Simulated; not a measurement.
# NiTe2: how the settings move a single-point run

Aim: see which settings change the result for NiTe2, by how much, and at what cost. The cell is built on a prototype (CdI2 type) and needn't be the phase found in nature.

Computed with an electronic-structure code (reference: DFT, PBE, plane waves, PAW, unless a step's input says otherwise).

3 further runs of the same task are left out: 1 for a known fault of the program, 2 that didn't finish.

## (1) The starting structure

The structure is trigonal, space group P-3m1 (No. 164). The conventional cell has a = 3.844 Å, b = 3.844 Å, c = 5.313 Å, α = 90.00°, β = 90.00°, γ = 120.00°. Ni (site symmetry -3m) has 6 Te at 2.57 Å as nearest neighbours. Te (site symmetry 3m) has 3 Ni at 2.57 Å as nearest neighbours.

Coordinates:

```xyz
3
Lattice="3.8441 0.0000 0.0000 -1.9221 3.3291 0.0000 0.0000 0.0000 5.3129" Properties=species:S:1:pos:R:3 pbc="T T T"
Ni    0.0000    0.0000    0.0000
Te    0.0000    2.2194    1.3030
Te    1.9221    1.1097    4.0098
```

## (2) Baseline

File input.yaml:

```yaml
crystal:
  lattice:
    - [3.8441491712, 0.0, 0.0]
    - [-1.9220745856, 3.3291308382, 0.0]
    - [0.0, 0.0, 5.3128833848]
  atoms:
    - { symbol: Ni, position: [0.0, 0.0, 0.0] }
    - { symbol: Te, position: [0.3333333333, 0.6666666667, 0.2452616589] }
    - { symbol: Te, position: [0.6666666667, 0.3333333333, 0.7547383411] }
kpoints:
  mp_grid: { grid: [6, 6, 4] }
hamiltonian:
  xc: pbe
scf:
  occupations: { method: fermi_dirac, width: 0.02 }
  n_extra_bands: 4
output:
  forces: true
  stress: true
  eigenvalues: true
  write_density: true
  write_potential: true
  elf: true
  volumetric_format: npy
```

The run is started by

```
dft run input.yaml --threads 4 --pin off --max-ram 3686MiB --backend cpu --events-out ev --progress --plain --runs-dir out
```

What it wrote (excerpt; [...] marks lines left out):

```text
Warning: RAYON_NUM_THREADS=4 ignored (pool sized by the plan → 4); use --threads N
scf.n_extra_bands = 4 over 25 filled bands (N_el = 50.0): the run solves 29 bands
[...]
Pseudopotentials: kind: paw
Pseudopotential: Ni, paw, valence charge 18, recommended cutoff 420 eV (normal), Ni.paw
Pseudopotential: Te, paw, valence charge 16, recommended cutoff 420 eV (normal), Te.paw
Functional definition: PBE
[...]
Crystal: 3 atoms, lattice volume = 67.993 Å³
Basis set: ecut = 420 eV, 1313 PW (Γ), exchange–correlation on 54×54×72 points (8 copies of the dense FFT grid, shifted against one another)
Bands: 29, of which v1, the nominal top of the filled ones, is band 25 counted from 1 (24 counted from 0)
Symmetry: 12 space group operations
Space group: P-3m1 (ITA 164), of the structure as read, at distance tolerance 4.1e-5 Å
k-points: 24 of 144
[...]
SCF iter   1: F=—  HF=-19800.282740 eV  |F-HF|=—  |Δ(HF+E_count)|=         —  Δρ=3.54e-3  dr2=5.76e-3  ethr=1.77e-3  ⟨swp⟩=6.5  Hψ=2990  notcnv=0
[...]
SCF iter   7: F=-19800.282606 eV  HF=-19800.282606 eV  |F-HF|=2.35e-9  |Δ(HF+E_count)|=   2.00e-7  Δρ=7.85e-6  dr2=4.40e-8  ethr=2.00e-10  ⟨swp⟩=10.3  Hψ=5406  notcnv=0
[...]
SCF converged after 7 iterations
Free energy (F): -19800.282606 eV
[...]
E sigma→0 (E₀):  -19800.280232 eV
Entropy (-TS):   -0.004746 eV (-1.582 meV/atom)
Fermi energy:    12.426871 eV
[...]
--- Forces (eV/Å), atoms counted from 1 ---
  atom   1  Ni     0.00000000    -0.00000000     0.00000000
  atom   2  Te    -0.00000000    -0.00000000     0.18390610
  atom   3  Te     0.00000000     0.00000000    -0.18390610
[...]
--- Stress (GPa, compression-positive) ---
        2.515944       0.000000      -0.000000
       -0.000000       2.515944       0.000000
       -0.000000       0.000000       1.372698
  P = ⅓ Tr σ = 2.1349 GPa (21.349 kbar)
--- Band table (eV; the first three rows and the last of 24) ---
[...]
```

Wall time 1 s (4 threads of an Arm CPU, shared host); peak memory 0.39 GiB.

## (3) Changed: ecutwfc 300

input.yaml, as its differences from that of step 2:

```diff
@@ -20,5 +20,3 @@
   eigenvalues: true
-  write_density: true
-  write_potential: true
-  elf: true
-  volumetric_format: npy
+basis:
+  ecutwfc: 300
```

The run is started by

```
dft run input.yaml --threads 4 --pin off --max-ram 3686MiB --backend cpu --events-out ev --progress --plain --runs-dir out
```

What it wrote (excerpt; [...] marks lines left out):

```text
Warning: basis.ecutwfc = 300 eV is below the records' recommended 420 eV, and the density's cutoff is lower with it unless basis.ecutrho_ratio is high enough to keep the records' density cutoff: compare with a run at a higher cutoff
Warning: RAYON_NUM_THREADS=4 ignored (pool sized by the plan → 4); use --threads N
scf.n_extra_bands = 4 over 25 filled bands (N_el = 50.0): the run solves 29 bands
[...]
[... 4 set-up lines as earlier in the session ...]
[...]
Crystal: 3 atoms, lattice volume = 67.993 Å³
Basis set: ecut = 300 eV, 795 PW (Γ), exchange–correlation on 48×48×64 points (8 copies of the dense FFT grid, shifted against one another)
Bands: 29, of which v1, the nominal top of the filled ones, is band 25 counted from 1 (24 counted from 0)
[... 2 set-up lines as earlier in the session ...]
k-points: 24 of 144
[...]
SCF iter   1: F=—  HF=-19799.884077 eV  |F-HF|=—  |Δ(HF+E_count)|=         —  Δρ=6.15e-3  dr2=1.23e-2  ethr=1.77e-3  ⟨swp⟩=6.2  Hψ=2846  notcnv=0
[...]
SCF iter  10: F=-19799.871496 eV  HF=-19799.871496 eV  |F-HF|=1.65e-8  |Δ(HF+E_count)|=   1.15e-8  Δρ=5.70e-6  dr2=1.90e-8  ethr=2.00e-10  ⟨swp⟩=3.5  Hψ=2454  notcnv=0
[...]
SCF converged after 10 iterations
Free energy (F): -19799.871496 eV
[...]
E sigma→0 (E₀):  -19799.869079 eV
Entropy (-TS):   -0.004835 eV (-1.612 meV/atom)
Fermi energy:    12.405994 eV
[...]
--- Forces (eV/Å), atoms counted from 1 ---
  atom   1  Ni     0.00000000    -0.00000000     0.00000000
  atom   2  Te    -0.00000000     0.00000000     0.24879656
  atom   3  Te     0.00000000     0.00000000    -0.24879656
[...]
--- Stress (GPa, compression-positive) ---
        2.877210       0.000000      -0.000000
       -0.000000       2.877210       0.000000
       -0.000000       0.000000       1.723493
  P = ⅓ Tr σ = 2.4926 GPa (24.926 kbar)
--- Band table (eV; the first three rows and the last of 24) ---
[...]
```

It took 0.71 s on 4 threads of an Arm CPU, shared host; peak memory 0.34 GiB.

Changing the cutoff moves the energy by +137.0 meV/atom, and the pressure goes from 2.1 to 2.5 GPa and the largest force goes from 0.18 to 0.25 eV/Å. The lower cutoff gives the higher energy: the smaller basis describes the state less well. The log warns that the cutoff is under what these potentials recommend, so the shift is basis error.

## (4) Variant: preconditioner none

input.yaml, as its differences from that of step 2:

```diff
@@ -16,2 +16,3 @@
   n_extra_bands: 4
+  mixing: { preconditioner: none }
 output:
@@ -20,5 +21 @@
   eigenvalues: true
-  write_density: true
-  write_potential: true
-  elf: true
-  volumetric_format: npy
```

The run is started by

```
dft run input.yaml --threads 4 --pin off --max-ram 3686MiB --backend cpu --events-out ev --progress --plain --runs-dir out
```

What it wrote (excerpt; [...] marks lines left out):

```text
Warning: RAYON_NUM_THREADS=4 ignored (pool sized by the plan → 4); use --threads N
scf.n_extra_bands = 4 over 25 filled bands (N_el = 50.0): the run solves 29 bands
[...]
[... 4 set-up lines as earlier in the session ...]
[...]
Crystal: 3 atoms, lattice volume = 67.993 Å³
Basis set: ecut = 420 eV, 1313 PW (Γ), exchange–correlation on 54×54×72 points (8 copies of the dense FFT grid, shifted against one another)
Bands: 29, of which v1, the nominal top of the filled ones, is band 25 counted from 1 (24 counted from 0)
[... 2 set-up lines as earlier in the session ...]
k-points: 24 of 144
[...]
SCF iter   1: F=—  HF=-19800.282740 eV  |F-HF|=—  |Δ(HF+E_count)|=         —  Δρ=3.54e-3  dr2=5.76e-3  ethr=1.77e-3  ⟨swp⟩=6.5  Hψ=2990  notcnv=0
[...]
SCF iter   7: F=-19800.282606 eV  HF=-19800.282606 eV  |F-HF|=8.20e-9  |Δ(HF+E_count)|=   9.50e-7  Δρ=5.99e-6  dr2=2.68e-8  ethr=2.00e-10  ⟨swp⟩=6.3  Hψ=3234  notcnv=0
[...]
SCF converged after 7 iterations
Free energy (F): -19800.282606 eV
[...]
E sigma→0 (E₀):  -19800.280232 eV
Entropy (-TS):   -0.004746 eV (-1.582 meV/atom)
Fermi energy:    12.426845 eV
[...]
--- Forces (eV/Å), atoms counted from 1 ---
  atom   1  Ni    -0.00000000     0.00000000     0.00000000
  atom   2  Te    -0.00000000     0.00000000     0.18390484
  atom   3  Te     0.00000000     0.00000000    -0.18390484
[...]
--- Stress (GPa, compression-positive) ---
        2.516038       0.000000      -0.000000
       -0.000000       2.516038       0.000000
       -0.000000       0.000000       1.373002
  P = ⅓ Tr σ = 2.1350 GPa (21.350 kbar)
--- Band table (eV; the first three rows and the last of 24) ---
[...]
```

It took 0.79 s on 4 threads of an Arm CPU, shared host; peak memory 0.38 GiB.

Energy and cycle count are those of the reference, so the change (mixing) left the result and the number of cycles as they were.

## (5) Changed: mp_grid.grid [8, 8, 1]

input.yaml, as its differences from that of step 2:

```diff
@@ -10,3 +10,3 @@
 kpoints:
-  mp_grid: { grid: [6, 6, 4] }
+  mp_grid: { grid: [8, 8, 1] }
 hamiltonian:
@@ -20,5 +20 @@
   eigenvalues: true
-  write_density: true
-  write_potential: true
-  elf: true
-  volumetric_format: npy
```

The run is started by

```
dft run input.yaml --threads 4 --pin off --max-ram 3686MiB --backend cpu --events-out ev --progress --plain --runs-dir out
```

What it wrote (excerpt; [...] marks lines left out):

```text
Warning: RAYON_NUM_THREADS=4 ignored (pool sized by the plan → 4); use --threads N
scf.n_extra_bands = 4 over 25 filled bands (N_el = 50.0): the run solves 29 bands
[...]
[... 4 set-up lines as earlier in the session ...]
[...]
Crystal: 3 atoms, lattice volume = 67.993 Å³
Basis set: ecut = 420 eV, 1313 PW (Γ), exchange–correlation on 54×54×72 points (8 copies of the dense FFT grid, shifted against one another)
Bands: 29, of which v1, the nominal top of the filled ones, is band 25 counted from 1 (24 counted from 0)
[... 2 set-up lines as earlier in the session ...]
k-points: 10 of 64
[...]
SCF iter   1: F=—  HF=-19800.577010 eV  |F-HF|=—  |Δ(HF+E_count)|=         —  Δρ=9.67e-3  dr2=6.94e-2  ethr=1.77e-3  ⟨swp⟩=6.8  Hψ=1270  notcnv=0
[...]
SCF iter   9: F=-19800.570072 eV  HF=-19800.570072 eV  |F-HF|=1.64e-9  |Δ(HF+E_count)|=   3.86e-9  Δρ=2.15e-6  dr2=3.41e-9  ethr=2.00e-10  ⟨swp⟩=4.0  Hψ=899  notcnv=0
[...]
SCF converged after 9 iterations
Free energy (F): -19800.570072 eV
[...]
E sigma→0 (E₀):  -19800.567606 eV
Entropy (-TS):   -0.004933 eV (-1.644 meV/atom)
Fermi energy:    12.295833 eV
[...]
--- Forces (eV/Å), atoms counted from 1 ---
  atom   1  Ni     0.00000000    -0.00000000     0.00000000
  atom   2  Te    -0.00000000     0.00000000     0.27912149
  atom   3  Te     0.00000000    -0.00000000    -0.27912149
[...]
--- Stress (GPa, compression-positive) ---
       -1.945709      -0.000000       0.000000
        0.000000      -1.945709       0.000000
        0.000000       0.000000       7.919390
  P = ⅓ Tr σ = 1.3427 GPa (13.427 kbar)
--- Band table (eV; the first three rows and the last of 10) ---
[...]
```

It took 0.61 s on 4 threads of an Arm CPU, shared host; peak memory 0.35 GiB.

Changing the k-point mesh moves the energy by -95.8 meV/atom, and the pressure goes from 2.1 to 1.3 GPa and the largest force goes from 0.18 to 0.28 eV/Å. The energy is not variational in the mesh, so the sign tells nothing.

## (6) Changing settings: ecutwfc 500

input.yaml, as its differences from that of step 2:

```diff
@@ -20,5 +20,3 @@
   eigenvalues: true
-  write_density: true
-  write_potential: true
-  elf: true
-  volumetric_format: npy
+basis:
+  ecutwfc: 500
```

The run is started by

```
dft run input.yaml --threads 4 --pin off --max-ram 3686MiB --backend cpu --events-out ev --progress --plain --runs-dir out
```

What it wrote (excerpt; [...] marks lines left out):

```text
Warning: RAYON_NUM_THREADS=4 ignored (pool sized by the plan → 4); use --threads N
scf.n_extra_bands = 4 over 25 filled bands (N_el = 50.0): the run solves 29 bands
[...]
[... 4 set-up lines as earlier in the session ...]
[...]
Crystal: 3 atoms, lattice volume = 67.993 Å³
Basis set: ecut = 500 eV, 1681 PW (Γ), exchange–correlation on 60×60×80 points (8 copies of the dense FFT grid, shifted against one another)
Bands: 29, of which v1, the nominal top of the filled ones, is band 25 counted from 1 (24 counted from 0)
[... 2 set-up lines as earlier in the session ...]
k-points: 24 of 144
[...]
SCF iter   1: F=—  HF=-19800.286558 eV  |F-HF|=—  |Δ(HF+E_count)|=         —  Δρ=3.47e-3  dr2=5.52e-3  ethr=1.77e-3  ⟨swp⟩=6.5  Hψ=3012  notcnv=0
[...]
SCF iter   8: F=-19800.286365 eV  HF=-19800.286365 eV  |F-HF|=3.69e-9  |Δ(HF+E_count)|=   2.99e-8  Δρ=3.87e-6  dr2=7.41e-9  ethr=2.00e-10  ⟨swp⟩=6.1  Hψ=3172  notcnv=0
[...]
SCF converged after 8 iterations
Free energy (F): -19800.286365 eV
[...]
E sigma→0 (E₀):  -19800.283991 eV
Entropy (-TS):   -0.004747 eV (-1.582 meV/atom)
Fermi energy:    12.426115 eV
[...]
--- Forces (eV/Å), atoms counted from 1 ---
  atom   1  Ni     0.00000000     0.00000000     0.00000000
  atom   2  Te    -0.00000000    -0.00000000     0.18402029
  atom   3  Te     0.00000000     0.00000000    -0.18402029
[...]
--- Stress (GPa, compression-positive) ---
        2.513289       0.000000      -0.000000
       -0.000000       2.513289       0.000000
       -0.000000       0.000000       1.370185
  P = ⅓ Tr σ = 2.1323 GPa (21.323 kbar)
--- Band table (eV; the first three rows and the last of 24) ---
[...]
```

It took 1 s on 4 threads of an Arm CPU, shared host; peak memory 0.41 GiB.

Changing the cutoff moves the energy by -1.3 meV/atom. More plane waves (500 against 420 eV) lower the energy, so the reference carries about that much basis error.

## (7) Changed: occupations.method methfessel_paxton, occupations.width 0.5

input.yaml, as its differences from that of step 2:

```diff
@@ -14,3 +14,3 @@
 scf:
-  occupations: { method: fermi_dirac, width: 0.02 }
+  occupations: { method: methfessel_paxton, width: 0.5 }
   n_extra_bands: 4
@@ -20,5 +20 @@
   eigenvalues: true
-  write_density: true
-  write_potential: true
-  elf: true
-  volumetric_format: npy
```

The run is started by

```
dft run input.yaml --threads 4 --pin off --max-ram 3686MiB --backend cpu --events-out ev --progress --plain --runs-dir out
```

What it wrote (excerpt; [...] marks lines left out):

```text
Warning: RAYON_NUM_THREADS=4 ignored (pool sized by the plan → 4); use --threads N
scf.n_extra_bands = 4 over 25 filled bands (N_el = 50.0): the run solves 29 bands
[...]
[... 4 set-up lines as earlier in the session ...]
[...]
Crystal: 3 atoms, lattice volume = 67.993 Å³
Basis set: ecut = 420 eV, 1313 PW (Γ), exchange–correlation on 54×54×72 points (8 copies of the dense FFT grid, shifted against one another)
Bands: 29, of which v1, the nominal top of the filled ones, is band 25 counted from 1 (24 counted from 0)
[... 2 set-up lines as earlier in the session ...]
k-points: 24 of 144
[...]
SCF converged after 7 iterations
Stability not checked: this state was not tested for a lower state beside it, because cold or Methfessel-Paxton smearing, or corrected tetrahedra, fill the levels in a way that the test cannot read (fill_not_monotonic; see scf.lower_state_search)
Free energy (F): -19800.281812 eV
[...]
E sigma→0 (E₀):  -19800.283454 eV
Entropy (-TS):   0.006568 eV (2.189 meV/atom)
Fermi energy:    12.454195 eV
[...]
--- Forces (eV/Å), atoms counted from 1 ---
  atom   1  Ni     0.00000000    -0.00000000     0.00000000
  atom   2  Te    -0.00000000     0.00000000     0.18230303
  atom   3  Te     0.00000000     0.00000000    -0.18230303
[...]
--- Stress (GPa, compression-positive) ---
        2.543379       0.000000      -0.000000
        0.000000       2.543379       0.000000
       -0.000000       0.000000       1.458298
  P = ⅓ Tr σ = 2.1817 GPa (21.817 kbar)
--- Band table (eV; the first three rows and the last of 24) ---
[...]
```

Run time: 0.8 s. Hardware: 4 threads of an Arm CPU, shared host; peak memory 0.38 GiB.

Changing the smearing moves the energy by -1.1 meV/atom (σ→0 values).

## (8) Variant: occupations.method gaussian, occupations.width 0.05

input.yaml, as its differences from that of step 2:

```diff
@@ -14,3 +14,3 @@
 scf:
-  occupations: { method: fermi_dirac, width: 0.02 }
+  occupations: { method: gaussian, width: 0.05 }
   n_extra_bands: 4
@@ -20,5 +20 @@
   eigenvalues: true
-  write_density: true
-  write_potential: true
-  elf: true
-  volumetric_format: npy
```

The run is started by

```
dft run input.yaml --threads 4 --pin off --max-ram 3686MiB --backend cpu --events-out ev --progress --plain --runs-dir out
```

What it wrote (excerpt; [...] marks lines left out):

```text
Warning: RAYON_NUM_THREADS=4 ignored (pool sized by the plan → 4); use --threads N
scf.n_extra_bands = 4 over 25 filled bands (N_el = 50.0): the run solves 29 bands
[...]
[... 4 set-up lines as earlier in the session ...]
[...]
Crystal: 3 atoms, lattice volume = 67.993 Å³
Basis set: ecut = 420 eV, 1313 PW (Γ), exchange–correlation on 54×54×72 points (8 copies of the dense FFT grid, shifted against one another)
Bands: 29, of which v1, the nominal top of the filled ones, is band 25 counted from 1 (24 counted from 0)
[... 2 set-up lines as earlier in the session ...]
k-points: 24 of 144
[...]
SCF iter   1: F=—  HF=-19800.282731 eV  |F-HF|=—  |Δ(HF+E_count)|=         —  Δρ=3.54e-3  dr2=5.77e-3  ethr=1.77e-3  ⟨swp⟩=6.2  Hψ=2906  notcnv=0
[...]
SCF iter   7: F=-19800.282600 eV  HF=-19800.282600 eV  |F-HF|=1.06e-9  |Δ(HF+E_count)|=   2.05e-7  Δρ=7.44e-6  dr2=4.33e-8  ethr=2.00e-10  ⟨swp⟩=6.6  Hψ=3275  notcnv=0
[...]
SCF converged after 7 iterations
Free energy (F): -19800.282600 eV
[...]
E sigma→0 (E₀):  -19800.280226 eV
Entropy (-TS):   -0.004748 eV (-1.583 meV/atom)
Fermi energy:    12.428469 eV
[...]
--- Forces (eV/Å), atoms counted from 1 ---
  atom   1  Ni     0.00000000     0.00000000     0.00000000
  atom   2  Te    -0.00000000    -0.00000000     0.18381672
  atom   3  Te     0.00000000     0.00000000    -0.18381672
[...]
--- Stress (GPa, compression-positive) ---
        2.515099       0.000000      -0.000000
       -0.000000       2.515099       0.000000
       -0.000000       0.000000       1.376405
  P = ⅓ Tr σ = 2.1355 GPa (21.355 kbar)
--- Band table (eV; the first three rows and the last of 24) ---
[...]
```

Run time: 0.81 s. Hardware: 4 threads of an Arm CPU, shared host; peak memory 0.38 GiB.

Changing the smearing leaves the energy as it was (0.0 meV/atom).

## (9) Side by side

```tsv
run	ending	energy change	pressure (GPa)	gap (eV)	force (eV/Å)	cycles	time
reference	converged	0	2.1	0.00	0.18	7	1 s
1: ecutwfc 300	converged	+137.0 meV/atom	2.5	0.00	0.25	10	0.71 s
2: preconditioner none	converged	0.0 meV/atom	2.1	0.00	0.18	7	0.79 s
3: mp_grid.grid [8, 8, 1]	converged	-95.8 meV/atom	1.3	0.00	0.28	9	0.61 s
4: ecutwfc 500	converged	-1.3 meV/atom	2.1	0.00	0.18	8	1 s
5: occupations.method methfessel_paxton, occupations.width 0.5	converged	-1.1 meV/atom (σ→0)	2.2	0.00	0.18	7	0.8 s
6: occupations.method gaussian, occupations.width 0.05	converged	0.0 meV/atom (σ→0)	2.1	0.00	0.18	7	0.81 s
```

Times don't compare one to one where runs were asked for different outputs or read a saved state (see the inputs); cycles may leave out searches for a lower state.

Residual by cycle in the longest SCF loop of each run; runs are numbered as in the table. The quantity is the density residual dr2, in eV.

```tsv
cycle	reference	run 1	run 2	run 3	run 4	run 5	run 6
1	0.00576	0.0123	0.00576	0.0694	0.00552	0.00847	0.00577
2	0.00176	0.904	0.119	0.0148	2.5e-4	0.00171	0.00159
3	5.1e-4	0.193	0.00308	0.00758	5.8e-4	7.4e-4	4.6e-4
4	2.4e-4	0.124	1.1e-4	0.00223	1.1e-4	9.3e-5	1.9e-4
5	1.6e-5	0.00108	5.2e-6	3.5e-5	6.5e-5	3.9e-6	1.5e-5
6	2.9e-7	5.1e-5	2.5e-7	2.9e-5	6.8e-6	1.6e-7	2.9e-7
7	4.4e-8	6.7e-5	2.7e-8	5.7e-7	1.0e-7	2.8e-8	4.3e-8
8	-	7.5e-6	-	1.5e-7	7.4e-9	-	-
9	-	4.7e-7	-	3.4e-9	-	-	-
10	-	1.9e-8	-	-	-	-	-
```

Run 1 ran under the cutoff that the potentials recommend, as the log warns, so basis error is mixed into its values. The reference has no spin polarisation; with Ni present, a magnetic state may lie lower.
